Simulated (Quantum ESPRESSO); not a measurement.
The system is Mo.

```
Mo
1.0
    -1.50000    1.50000    1.50000
     1.50000   -1.50000    1.50000
     1.50000    1.50000   -1.50000
Mo
1
Direct
  0.00000 0.00000 0.00000
```

The cell was built by a generator and needn't be a form met in nature.

Base run:

```yaml
Program: Quantum ESPRESSO 7.5
Functional: PBE
Potentials_or_basis: GBRV 1.5 PBE
Cutoff: 612 eV
Density_cutoff: 4898 eV
k_mesh: 18 × 18 × 18
Occupations: methfessel-paxton, width 0.1 eV
Spin: no spin polarisation
```

Its results: band gap on the k mesh none (metal or under the smearing width); pressure 55.5 GPa.

**Question.** The run is repeated on the same cell with these changes: functional from PBE to LDA; potentials or basis from GBRV 1.5 PBE to GBRV 1.5 LDA. What comes out?

**Answer.** Band gap on the k mesh none (metal or under the smearing width); pressure 39.8 GPa.

Caveats: the pressure on the cell as given is tens of GPa.

Wall times: LDA single point, 11 s; PBE single point, 11 s. They ran on one thread of Intel Xeon 6975P-C (Granite Rapids). Launch command: `OMP_NUM_THREADS=1 pw.x -in pw.in > pw.out`. This isn't a like-for-like benchmark. The hosts were shared, so the times are rough.
